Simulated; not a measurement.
# Co3C: a trial structure relaxed

Where does Co3C go from the start given, BiF3 (D0_3) type (Fm-3m, No. 225)?

Program: an electronic-structure code. Level of theory: DFT PBE, scalar-relativistic, plane waves, PAW. These are calculated values, not measurements.

## (1) The starting structure

The structure is cubic, space group Fm-3m (No. 225). Conventional cell: a = 5.394 Å, b = 5.394 Å, c = 5.394 Å, α = 90.00°, β = 90.00°, γ = 90.00°. Co (site symmetry m-3m) has 8 Co at 2.34 Å as nearest neighbours. Co (site symmetry -43m) has 4 Co at 2.34 Å and 4 C at 2.34 Å as nearest neighbours. C (site symmetry m-3m) has 8 Co at 2.34 Å as nearest neighbours.

As a file:

```xyz
4
Lattice="0.0000 2.6968 2.6968 2.6968 0.0000 2.6968 2.6968 2.6968 0.0000" Properties=species:S:1:pos:R:3 pbc="T T T"
Co    2.6968    2.6968    2.6968
Co    1.3484    1.3484    1.3484
Co    4.0451    4.0451    4.0451
C     0.0000    0.0000    0.0000
```

## (2) Quick check of gap, pressure and forces

input.yaml

```yaml
crystal:
  lattice:
    - [0.0, 2.6967519842, 2.6967519842]
    - [2.6967519842, 0.0, 2.6967519842]
    - [2.6967519842, 2.6967519842, 0.0]
  atoms:
    - { symbol: Co, position: [0.5, 0.5, 0.5], spin: 3.0 }
    - { symbol: Co, position: [0.25, 0.25, 0.25], spin: 3.0 }
    - { symbol: Co, position: [0.75, 0.75, 0.75], spin: 3.0 }
    - { symbol: C, position: [0.0, 0.0, 0.0] }
basis:
  ecutwfc: 420
kpoints:
  mp_grid: { grid: [6, 6, 6] }
hamiltonian:
  xc: pbe
scf:
  occupations: { method: gaussian, width: 0.1 }
  lower_state_search: "off"
output:
  forces: true
  stress: true
  eigenvalues: true
  populations: true
magnetization:
  spin_polarized: true
```

Launch:

```console
> dft run input.yaml --threads 1 --pin off --max-ram 2560MiB --backend cpu --events-out ev --progress --plain --runs-dir out
```

Output, shortened:

```text
[...]
SCF converged after 17 iterations
an eigenvalue changed by more than its tolerance at an iteration that met the thresholds in force, so the SCF went on 1 time: the last check found none over its tolerance
Magnetization: 4.6658 μB (29.8329 up, 25.1671 down)
Absolute magnetization: 4.8595 μB (∫|ρ↑−ρ↓|, with the PAW one-centre terms)
Spin contamination: 0.0503 ħ² per cell (⟨S²⟩ above its minimum at these occupations)
Per-site moments (μB) at R_I (Å): [(1.675166652098653, 0.9633754869846073), (1.4700278161827867, 0.9633754869846077), (1.470027816182787, 0.9633754869846073), (0.10723618061247725, 0.9633754869846075)]
Free energy (F): -15625.652562 eV
[...]
E sigma→0 (E₀):  -15625.643186 eV
Entropy (-TS):   -0.018751 eV (-4.688 meV/atom)
Fermi energy:    17.841227 eV
[...]
--- Forces (eV/Å), atoms counted from 1 ---
  atom   1  Co     0.00000000     0.00000000     0.00000000
  atom   2  Co     0.00000000    -0.00000000     0.00000000
  atom   3  Co    -0.00000000     0.00000000     0.00000000
  atom   4  C     -0.00000000    -0.00000000     0.00000000
[...]
--- Stress (GPa, compression-positive) ---
       -5.996489       0.000000       0.000000
        0.000000      -5.996489      -0.000000
        0.000000      -0.000000      -5.996489
  P = ⅓ Tr σ = -5.9965 GPa (-59.965 kbar)
--- Band table (eV; the first three rows and the last of 32) ---
[...]
--- Löwdin populations: 4 sites ---
  site symbol       q [e]    m [muB]
     0     Co     16.5653     1.6850
     1     Co     16.4710     1.4488
     2     Co     16.4710     1.4488
     3      C      4.9972     0.1709
  spilling = 0.009008 (of n_electrons = 55.000000)
```

Run time: 7.6 s. Hardware: 1 thread of Arm Neoverse V1, shared host; peak memory 0.31 GiB.

Per atom:

| atom | moment in the atom's sphere (μB) | Löwdin electrons |
| --- | --- | --- |
| Co1 | 1.68 | 16.57 |
| Co2 | 1.47 | 16.47 |
| Co3 | 1.47 | 16.47 |
| C4 | 0.11 | 5.00 |

The Löwdin counts miss 0.50 of the 55 electrons, which the atomic orbitals do not span, so they are no charges.

The probe gives pressure -6.0 GPa, largest force 0.00 eV/Å, gap on this mesh none (metal). With stress or forces this large, a rough relaxation on a coarse mesh goes ahead of the careful one.

## (3) Coarse relaxation

input.yaml

```yaml
crystal:
  lattice:
    - [0.0, 2.6967519842, 2.6967519842]
    - [2.6967519842, 0.0, 2.6967519842]
    - [2.6967519842, 2.6967519842, 0.0]
  atoms:
    - { symbol: Co, position: [0.5, 0.5, 0.5], spin: 1.84 }
    - { symbol: Co, position: [0.25, 0.25, 0.25], spin: 1.62 }
    - { symbol: Co, position: [0.75, 0.75, 0.75], spin: 1.62 }
    - { symbol: C, position: [0.0, 0.0, 0.0], spin: 0.12 }
basis:
  ecutwfc: 420
kpoints:
  mp_grid: { grid: [6, 6, 6] }
hamiltonian:
  xc: pbe
scf:
  occupations: { method: gaussian, width: 0.1 }
  lower_state_search: "off"
output:
  forces: true
  stress: true
  eigenvalues: true
  populations: true
magnetization:
  spin_polarized: true
relax:
  adjacent_minimum: "off"
  f_tol: 0.04
  max_steps: 70
  cell: { stress_tol: 0.4 }
```

Launch:

```console
> dft run input.yaml --threads 1 --pin off --max-ram 2560MiB --backend cpu --events-out ev --progress --plain --runs-dir out
```

Output:

```text
Warning: RAYON_NUM_THREADS=1 ignored (pool sized by the plan → 1); use --threads N
Engine: dft, aarch64-unknown-linux-gnu
Pseudopotentials: kind: paw
Pseudopotential: Co, paw, valence charge 17, recommended cutoff 420 eV (normal), Co.paw
Pseudopotential: C, paw, valence charge 4, recommended cutoff 420 eV (normal), C.paw
Functional definition: PBE
  parameter kappa = 0.804
  parameter beta = 0.06672455060314922
  exchange = pbe_x(kappa = kappa, mu = beta*pi^2/3)
  correlation = pbe_c(beta = beta)
Crystal: 4 atoms, lattice volume = 39.224 Å³
Basis set: ecut = 420 eV, 749 PW (Γ), exchange–correlation on 54×54×54 points (8 copies of the dense FFT grid, shifted against one another)
Bands: 37, of which v1, the nominal top of the filled ones, is band 28 counted from 1 (27 counted from 0)
Symmetry: 48 space group operations
Space group: Fm-3m (ITA 225), of the structure as read, at distance tolerance 3.4e-5 Å
Magnetic group: BNS 225.116 (UNI 1618), of the structure as read, at distance tolerance 3.4e-5 Å
k-points: 16 of 216
Non-local potential: Co, projectors of the file, l = 0: 3, l = 1: 2, l = 2: 3, l = 3: 1
Non-local potential: C, projectors of the file, l = 0: 2, l = 1: 2, l = 2: 1
PAW form: soft (Blöchl's): semilocal exchange-correlation on the pseudo side does not see the compensation charge
PAW one-centre angular grid: Co, 590 points (default); XC on 64 Gauss nodes
PAW one-centre angular grid: C, 110 points (default); XC on 64 Gauss nodes
Initial density: superposition of atomic densities (chi_scale 0.1, normalization cell, long waves kept (reshape's long-wave potential 0.00 eV rms))
Starting moments: Σ|m| = 5.2 μB on 4 of 4 sites
Initial wavefunctions: pseudopotential atomic-orbital guess
Functional: x = pbe(κ = 0.804, μ = 0.2195149727645171), c = pbe(β = 0.06672455060314922)
SCF iter   1: F=—  HF=-15626.479363 eV  |F-HF|=—  |Δ(HF+E_count)|=         —  Δρ=1.20e-1 (↑5.58e-2 ↓1.20e-1)  dr2=1.04e1  dr2_m=7.49e-1  M=3.574 μB ∫|m|=3.711 μB  β_m=0.30  ethr=3.10e-3  ⟨swp⟩=5.5  Hψ=3873  notcnv=0  defer=3
preconditioner: auto → Kerker (q_TF=auto, 2.886 Å⁻¹)  [metal: Δε(μ)=0.039 eV  Ē_g=8.624 eV  σ=0.100 eV  W_gap=0.21  n_scr=14 (ndim 8)  ℏωp=33.0 eV  f_vac=0.000  D(μ)=4.04/eV (n_scr^D=58)]
spin=Collinear: Kerker preconditioning applied to the charge; magnetization (m = ρ↑ − ρ↓) channel mixes plain (no charge-response kernel on spin).
SCF iter   2: F=—  HF=-15625.912056 eV  |F-HF|=—  |Δ(HF+E_count)|=   5.67e-1  Δρ=1.38e-1 (↑4.58e-2 ↓1.38e-1)  dr2=8.73e0  dr2_m=1.02e0  M=4.722 μB ∫|m|=4.743 μB  β_m=0.30  ethr=3.10e-3  ⟨swp⟩=2.9  Hψ=2639  notcnv=0  defer=58
SCF iter   3: F=—  HF=-15625.784930 eV  |F-HF|=—  |Δ(HF+E_count)|=   1.27e-1  Δρ=9.81e-2 (↑3.54e-2 ↓9.81e-2)  dr2=5.14e0  dr2_m=5.50e-1  M=3.846 μB ∫|m|=3.986 μB  β_m=0.30  ethr=3.10e-3  ⟨swp⟩=2.1  Hψ=2050  notcnv=0  defer=46
SCF iter   4: F=—  HF=-15625.593282 eV  |F-HF|=—  |Δ(HF+E_count)|=   1.92e-1  Δρ=2.15e-2 (↑1.05e-2 ↓2.15e-2)  dr2=1.70e-1  dr2_m=6.03e-2  M=4.321 μB ∫|m|=4.416 μB  β_m=0.30  ethr=3.10e-3  ⟨swp⟩=2.0  Hψ=1531  notcnv=0  defer=52
SCF iter   5: F=—  HF=-15625.605136 eV  |F-HF|=—  |Δ(HF+E_count)|=   1.19e-2  Δρ=2.37e-2 (↑1.66e-2 ↓2.37e-2)  dr2=8.18e-2  dr2_m=1.22e-1  M=4.532 μB ∫|m|=4.628 μB  β_m=1.00  ethr=3.09e-4  ⟨swp⟩=2.5  Hψ=1955  notcnv=0  defer=57
SCF iter   6: F=—  HF=-15625.603631 eV  |F-HF|=—  |Δ(HF+E_count)|=   1.51e-3  Δρ=6.41e-3 (↑2.16e-3 ↓6.41e-3)  dr2=1.10e-2  dr2_m=4.05e-3  M=4.503 μB ∫|m|=4.654 μB  β_m=0.30  ethr=1.49e-4  ⟨swp⟩=2.0  Hψ=2070  notcnv=0  defer=57
SCF iter   7: F=—  HF=-15625.625495 eV  |F-HF|=—  |Δ(HF+E_count)|=   2.19e-2  Δρ=3.33e-3 (↑3.06e-3 ↓3.33e-3)  dr2=3.98e-4  dr2_m=3.41e-3  M=4.543 μB ∫|m|=4.698 μB  β_m=1.00  ethr=2.01e-5  ⟨swp⟩=2.2  Hψ=1588  notcnv=0  defer=57
SCF iter   8: F=—  HF=-15625.634756 eV  |F-HF|=—  |Δ(HF+E_count)|=   9.26e-3  Δρ=5.51e-3 (↑2.67e-3 ↓5.51e-3)  dr2=1.08e-2  dr2_m=3.73e-3  M=4.591 μB ∫|m|=4.757 μB  β_m=1.00  ethr=7.24e-7  ⟨swp⟩=2.1  Hψ=2031  notcnv=0  defer=57
SCF iter   9: F=—  HF=-15625.639886 eV  |F-HF|=—  |Δ(HF+E_count)|=   5.13e-3  Δρ=9.96e-4 (↑9.96e-4 ↓9.95e-4)  dr2=7.54e-5  dr2_m=3.24e-4  M=4.590 μB ∫|m|=4.764 μB  β_m=0.30  ethr=7.24e-7  ⟨swp⟩=2.4  Hψ=2027  notcnv=0  defer=57
SCF iter  10: F=—  HF=-15625.645573 eV  |F-HF|=—  |Δ(HF+E_count)|=   5.69e-3  Δρ=1.17e-3 (↑1.01e-3 ↓1.17e-3)  dr2=1.10e-4  dr2_m=3.82e-4  M=4.601 μB ∫|m|=4.778 μB  β_m=0.30  ethr=1.37e-7  ⟨swp⟩=2.0  Hψ=2032  notcnv=0  defer=57
SCF iter  11: F=—  HF=-15625.648636 eV  |F-HF|=—  |Δ(HF+E_count)|=   3.06e-3  Δρ=1.27e-3 (↑1.27e-3 ↓1.27e-3)  dr2=1.75e-4  dr2_m=5.20e-4  M=4.610 μB ∫|m|=4.790 μB  β_m=1.00  ethr=1.37e-7  ⟨swp⟩=2.0  Hψ=2002  notcnv=0  defer=57
SCF iter  12: F=—  HF=-15625.649848 eV  |F-HF|=—  |Δ(HF+E_count)|=   1.21e-3  Δρ=7.13e-4 (↑7.13e-4 ↓6.86e-4)  dr2=6.80e-5  dr2_m=1.55e-4  M=4.620 μB ∫|m|=4.803 μB  β_m=1.00  ethr=1.37e-7  ⟨swp⟩=2.0  Hψ=1980  notcnv=0  defer=57
SCF iter  13: F=—  HF=-15625.650825 eV  |F-HF|=—  |Δ(HF+E_count)|=   9.77e-4  Δρ=1.82e-3 (↑6.95e-4 ↓1.82e-3)  dr2=8.73e-4  dr2_m=4.37e-4  M=4.636 μB ∫|m|=4.820 μB  β_m=1.00  ethr=1.24e-7  ⟨swp⟩=2.0  Hψ=2004  notcnv=0  defer=57
SCF iter  14: F=—  HF=-15625.651367 eV  |F-HF|=—  |Δ(HF+E_count)|=   5.42e-4  Δρ=1.65e-3 (↑8.10e-4 ↓1.65e-3)  dr2=1.57e-3  dr2_m=1.65e-4  M=4.646 μB ∫|m|=4.832 μB  β_m=1.00  ethr=1.24e-7  ⟨swp⟩=2.0  Hψ=1455  notcnv=0  defer=57
SCF iter  15: F=—  HF=-15625.651859 eV  |F-HF|=—  |Δ(HF+E_count)|=   4.93e-4  Δρ=2.02e-3 (↑1.15e-3 ↓2.02e-3)  dr2=2.95e-3  dr2_m=1.53e-4  M=4.655 μB ∫|m|=4.842 μB  β_m=0.30  ethr=1.24e-7  ⟨swp⟩=2.3  Hψ=1571  notcnv=0  defer=57
Mixer restart at iter 15: flushing history
spin-set hold released at iteration 15 (site moments' squared step at or under half its running peak, from the soft ceiling on): the magnetisation degrees of freedom join the quasi-Newton model from the next iteration; the mixer history was flushed
SCF iter  16: F=—  HF=-15625.652335 eV  |F-HF|=—  |Δ(HF+E_count)|=   4.76e-4  Δρ=3.05e-3 (↑8.60e-4 ↓3.05e-3)  dr2=3.91e-3  dr2_m=5.01e-4  M=4.638 μB ∫|m|=4.828 μB  β_m=0.25  ethr=1.24e-7  ⟨swp⟩=2.4  Hψ=2057  notcnv=0  defer=57
SCF iter  17: F=—  HF=-15625.652224 eV  |F-HF|=—  |Δ(HF+E_count)|=   1.11e-4  Δρ=1.07e-3 (↑6.97e-4 ↓1.07e-3)  dr2=6.99e-4  dr2_m=1.03e-4  M=4.655 μB ∫|m|=4.843 μB  β_m=0.07  ethr=1.24e-7  ⟨swp⟩=2.1  Hψ=2054  notcnv=0  defer=57
SCF iter  18: F=—  HF=-15625.652280 eV  |F-HF|=—  |Δ(HF+E_count)|=   5.57e-5  Δρ=5.19e-4 (↑4.24e-4 ↓5.19e-4)  dr2=9.63e-5  dr2_m=5.08e-5  M=4.653 μB ∫|m|=4.842 μB  β_m=0.20  ethr=1.24e-7  ⟨swp⟩=1.9  Hψ=1321  notcnv=0  defer=57
SCF iter  19: F=—  HF=-15625.652510 eV  |F-HF|=—  |Δ(HF+E_count)|=   2.30e-4  Δρ=2.80e-4 (↑2.80e-4 ↓2.71e-4)  dr2=6.38e-6  dr2_m=2.20e-5  M=4.659 μB ∫|m|=4.850 μB  β_m=0.29  ethr=1.24e-7  ⟨swp⟩=2.0  Hψ=1949  notcnv=0  defer=57
SCF iter  20: F=—  HF=-15625.652564 eV  |F-HF|=—  |Δ(HF+E_count)|=   5.39e-5  Δρ=3.53e-5 (↑2.96e-5 ↓3.53e-5)  dr2=3.90e-7  dr2_m=2.28e-7  M=4.665 μB ∫|m|=4.858 μB  β_m=0.54  ethr=1.16e-8  ⟨swp⟩=2.0  Hψ=2027  notcnv=0  defer=57
SCF iter  21: F=—  HF=-15625.652561 eV  |F-HF|=—  |Δ(HF+E_count)|=   2.12e-6  Δρ=2.19e-5 (↑1.15e-5 ↓2.19e-5)  dr2=1.16e-7  dr2_m=5.18e-8  M=4.666 μB ∫|m|=4.859 μB  β_m=0.77  ethr=7.09e-10  ⟨swp⟩=2.0  Hψ=1812  notcnv=0  defer=57
SCF iter  22: F=—  HF=-15625.652562 eV  |F-HF|=—  |Δ(HF+E_count)|=   2.49e-7  Δρ=7.08e-5 (↑2.76e-5 ↓7.08e-5)  dr2=2.61e-6  dr2_m=2.77e-7  M=4.666 μB ∫|m|=4.859 μB  β_m=0.88  ethr=1.82e-10  ⟨swp⟩=9.1  Hψ=4571  notcnv=0  recentre
SCF iter  23: F=-15625.652561 eV  HF=-15625.652562 eV  |F-HF|=6.24e-8  |Δ(HF+E_count)|=   1.09e-7  Δρ=9.78e-6 (↑5.70e-6 ↓9.78e-6)  dr2=5.99e-8  dr2_m=1.88e-9  M=4.666 μB ∫|m|=4.859 μB  ethr=1.82e-10  ⟨swp⟩=2.5  Hψ=3841  notcnv=0
SCF 1 converged in 23 iterations: F = -15625.652561 eV  dr2 = 5.99e-8
relax step   1: F+E_penalty+E_count = -15625.65256149 eV  Δ(F+E_penalty+E_count) = +0.000e0 eV  max|allowed force component| = 1.388e-17 eV/Å  Δτ_max = 0.0000 Å  P = -5.997 GPa  Ω = 39.224 Å³  (23 SCF iters, dr2 threshold 1.00e-7 eV, accepted)
[... 17 lines left out ...]
relax step   2: F+E_penalty+E_count = -15625.67014609 eV  Δ(F+E_penalty+E_count) = -1.758e-2 eV  max|allowed force component| = 1.365e-16 eV/Å  Δτ_max = 0.0000 Å  P = -3.083 GPa  Ω = 38.640 Å³  energy of the carried Pulay correction = +9.333e-4 eV  (9 SCF iters, dr2 threshold 4.00e-7 eV, accepted)
[... 15 lines left out ...]
relax step   3: F+E_penalty+E_count = -15625.67665675 eV  Δ(F+E_penalty+E_count) = -6.511e-3 eV  max|allowed force component| = 1.527e-16 eV/Å  Δτ_max = 0.0000 Å  P = +0.158 GPa  Ω = 38.040 Å³  energy of the carried Pulay correction = +1.905e-3 eV  (9 SCF iters, dr2 threshold 4.00e-7 eV, accepted)
[... 14 lines left out ...]
relax step   4: F+E_penalty+E_count = -15625.67487235 eV  Δ(F+E_penalty+E_count) = +1.784e-3 eV  max|allowed force component| = 1.712e-16 eV/Å  Δτ_max = 0.0000 Å  P = +0.122 GPa  Ω = 38.040 Å³  stress off target by 1.22e-1 GPa  SCF on the basis re-selected at this cell (its energy is not comparable with the rows above)  (9 SCF iters)
basis re-selected at this cell: Δ(F+E_penalty+E_count) = +1.784e-3 eV, ΔP = -0.036 GPa vs the last step (what re-selecting the basis moved, of the pressure what is left beyond the Pulay correction that the steps carried, after the strain that the cell walked since its last selection, with what the two solves' SCF thresholds leave and, on support functions, any second-order correction that the steps lacked; it is no measure of the basis error at this ecutwfc). This SCF's stress stands 1.22e-1 GPa from its target on what of the cell is left free (relax.cell.stress_tol is 4.00e-1 GPa) and its largest allowed force component is 1.71e-16 eV/Å (relax.f_tol is 4.00e-2 eV/Å): within both
SCF converged after 9 iterations
Magnetization: 4.5570 μB (29.7785 up, 25.2215 down)
Absolute magnetization: 4.7303 μB (∫|ρ↑−ρ↓|, with the PAW one-centre terms)
Spin contamination: 0.0451 ħ² per cell (⟨S²⟩ above its minimum at these occupations)
Per-site moments (μB) at R_I (Å): [(1.6182880422560482, 0.9535818817573659), (1.4338226565830334, 0.9535818817573665), (1.433822656583033, 0.9535818817573659), (0.11548399364340113, 0.9535818817573662)]
Free energy (F): -15625.674872 eV
Harris-Foulkes:  -15625.674872 eV  (|F-HF|=4.57e-10)
Internal energy: -15625.653649 eV  (E = F + TS)
E sigma→0 (E₀):  -15625.664261 eV
Entropy (-TS):   -0.021223 eV (-5.306 meV/atom)
Fermi energy:    18.534886 eV
--- Per-component energies (eV) ---
  E_band       = -712.862630
  E_kinetic    = 1443.569172
  E_local      = -9085.430895  (includes V_loc(G=0)·N_el)
  E_nonlocal   = 1401.879802
  E_hartree    = 3841.708460
  E_xc         = -522.595274
  E_vxc        = -672.021359  (∫ρ·V_xc dr)
  E_paw        = -4651.297614  (= ΣΔE_a)
  E_vpaw       = -1484.275806  (= ΣTr[D̂ρ^β])
  E_aug_tail   = 0.000190  (compensation charges beyond the density's cutoff)
  E_ewald      = -8053.487490
  E_smearing   = -0.021223  (= −TS)
  E_closure    = -0.000000  (closes the sum)
  Σ components = -15625.674872   (vs F -15625.674872, Δ=0.00e0)
--- Forces (eV/Å), atoms counted from 1 ---
  atom   1  Co     0.00000000    -0.00000000    -0.00000000
  atom   2  Co     0.00000000     0.00000000    -0.00000000
  atom   3  Co    -0.00000000    -0.00000000    -0.00000000
  atom   4  C     -0.00000000     0.00000000     0.00000000
  max |Σ_I F_I| component: 6.48e-17 eV/Å
--- Stress (GPa, compression-positive) ---
        0.122044       0.000000       0.000000
        0.000000       0.122044      -0.000000
        0.000000       0.000000       0.122044
  P = ⅓ Tr σ = 0.1220 GPa (1.220 kbar)
--- Band table (eV; the first three rows and the last of 32) ---
  k-point 0 ↑: bands = ["-77.6811", "-77.5799", "-77.5476", "-41.0288", "-41.0288", "-41.0288", "-40.9130", "-40.9130", "-40.9130", "-40.7495", "-40.7495", "-40.7495", "5.2148", "13.2150", "13.2150", "13.2150", "13.5140", "13.5140", "14.8938", "14.8938", "14.8938", "17.1861", "17.1861", "17.2081", "17.2081", "17.3153", "17.3153", "17.3153", "17.6591", "19.8591", "19.8591", "19.8591", "25.8784", "25.8784", "25.8784", "28.7029", "28.7029"]
[... 3 lines left out ...]
--- Relaxed structure (3 steps of the walk, 3 accepted, 1 SCFs on fresh bases) ---
  F+E_penalty+E_count = -15625.67487235 eV   max|allowed force component| = 1.712e-16 eV/Å   (the final SCF, on the basis selected at the relaxed cell)
  cell:  # Å, volume = 38.0400 Å³
    - [-1.0349974441819168e-34, 2.669336999403469, 2.669336999403469]
    - [2.669336999403469, -2.189417670384824e-34, 2.669336999403469]
    - [2.669336999403469, 2.669336999403469, -4.85652646885361e-35]
  atoms:
    - { symbol: Co, position: [0.49999999999999994, 0.49999999999999994, 0.49999999999999994] }
    - { symbol: Co, position: [0.24999999999999997, 0.24999999999999997, 0.24999999999999997] }
    - { symbol: Co, position: [0.7499999999999998, 0.7499999999999998, 0.7499999999999998] }
    - { symbol: C, position: [1.094148653799682e-34, -1.0727608547665212e-34, -9.214189289992647e-35] }
--- Löwdin populations: 4 sites ---
  site symbol       q [e]    m [muB]
     0     Co     16.5701     1.6320
     1     Co     16.4716     1.4125
     2     Co     16.4716     1.4125
     3      C      4.9954     0.1826
  spilling = 0.008934 (of n_electrons = 55.000000)
```

Run time: 20 s. Hardware: 1 thread of Arm Neoverse V1, shared host; peak memory 0.32 GiB.

Relaxation path:

| step | E - E(step 1) (eV/cell) | largest force component (eV/Å) | pressure (GPa) | volume (Å³) |
| --- | --- | --- | --- | --- |
| 1 | 0.0000 | 0.0000 | -6.00 | 39.22 |
| 2 | -0.0176 | 0.0000 | -3.08 | 38.64 |
| 3 | -0.0241 | 0.0000 | 0.16 | 38.04 |
| 4 | -0.0223 | 0.0000 | 0.12 | 38.04 |

Step 1 is the start. Step 4 repeats the geometry before it on a plane-wave basis chosen anew for that cell, so its energy need not be comparable with the rows above.

Lengths and angles in the start's conventional setting:

|  | before | after | change |
| --- | --- | --- | --- |
| a (Å) | 5.394 | 5.339 | -1.0 % |
| b (Å) | 5.394 | 5.339 | -1.0 % |
| c (Å) | 5.394 | 5.339 | -1.0 % |
| volume (Å³/atom) | 9.81 | 9.51 | -3.0 % |
| shortest distance (Å) | 2.335 | 2.312 | -1.0 % |
| space group (0.01 Å) | Fm-3m | Fm-3m | same |

The run keeps the 48 symmetry operations of the start, so it could not have lowered the symmetry.

Per atom:

| atom | moment in the atom's sphere (μB) | Löwdin electrons |
| --- | --- | --- |
| Co1 | 1.62 | 16.57 |
| Co2 | 1.43 | 16.47 |
| Co3 | 1.43 | 16.47 |
| C4 | 0.12 | 5.00 |

The Löwdin counts miss 0.49 of the 55 electrons, which the atomic orbitals do not span, so they are no charges.

[end of part 1 of 2]
